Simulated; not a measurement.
Program: an electronic-structure code.

The input (input.yaml):

```yaml
accuracy: low
crystal:
  lattice:
    - [6.98, 0.0, 0.0]
    - [0.0, 6.98, 0.0]
    - [0.0, 0.0, 6.98]
  atoms:
    - { symbol: Li, position: [-0.06160901, 0.18993582, -0.08130937] }
    - { symbol: Li, position: [0.64621509, -0.07963632, -0.0051692] }
    - { symbol: Li, position: [0.11264022, 0.58432656, 0.18680097] }
    - { symbol: Li, position: [0.04445702, 0.03935224, 0.36390814] }
    - { symbol: Li, position: [0.35997245, 0.29382586, 0.28576874] }
    - { symbol: Li, position: [0.57271736, 0.50143461, -0.03515554] }
    - { symbol: Li, position: [0.67972894, -0.05187888, 0.47924825] }
    - { symbol: Li, position: [0.72726258, 0.29410589, 0.25847324] }
    - { symbol: Li, position: [0.00985872, 0.47155987, 0.55038619] }
    - { symbol: Li, position: [0.29949885, 0.79304847, 0.32798225] }
    - { symbol: Li, position: [0.30444802, 0.23908182, 0.76809342] }
    - { symbol: Li, position: [0.4466435, 0.49966578, 0.56048429] }
    - { symbol: Li, position: [0.6887643, 0.6989386, 0.20631667] }
    - { symbol: Li, position: [0.72388172, 0.20905761, 0.671471] }
    - { symbol: Li, position: [0.17267042, 0.76756607, 0.8690383] }
    - { symbol: Li, position: [0.75556939, 0.69548442, 0.68768823] }
basis:
  ecutwfc: 420.0
kpoints:
  mp_grid: { grid: [3, 3, 3] }
hamiltonian:
  xc: pbe
scf:
  occupations: { method: fermi_dirac, width: 0.16 }
  lower_state_search: "off"
  max_iter: 75
md:
  timestep: 1
  n_steps: 25
  ensemble: nvt_langevin
  temperature: 1440.0
  initial_velocities: maxwell_boltzmann
  seed: 410131
  friction: 0.02
  temperature_schedule: [{ n_steps: 500, end_temperature: 100.0 }]
```

Run as:

```bash
$ dft run input.yaml --threads 1 --pin off --max-ram 3072MiB --backend cpu --events-out ev --progress --plain --runs-dir out
```

**Question.** Does this input run?

**Answer.** The input was rejected before any iteration.

```
Error: invalid value for `md.temperature_schedule`: takes 500 steps (the sum of its n_steps), more than the run's md.n_steps: 25 — raise that, or shorten the schedule
```

Time and hardware: the PBE dynamics run behind this (16 atoms in its input) lasted 0.06 s of wall time on one thread of Arm Neoverse V1, with a peak memory of 0.089 GiB. The host was shared with other jobs. The program was a development build.
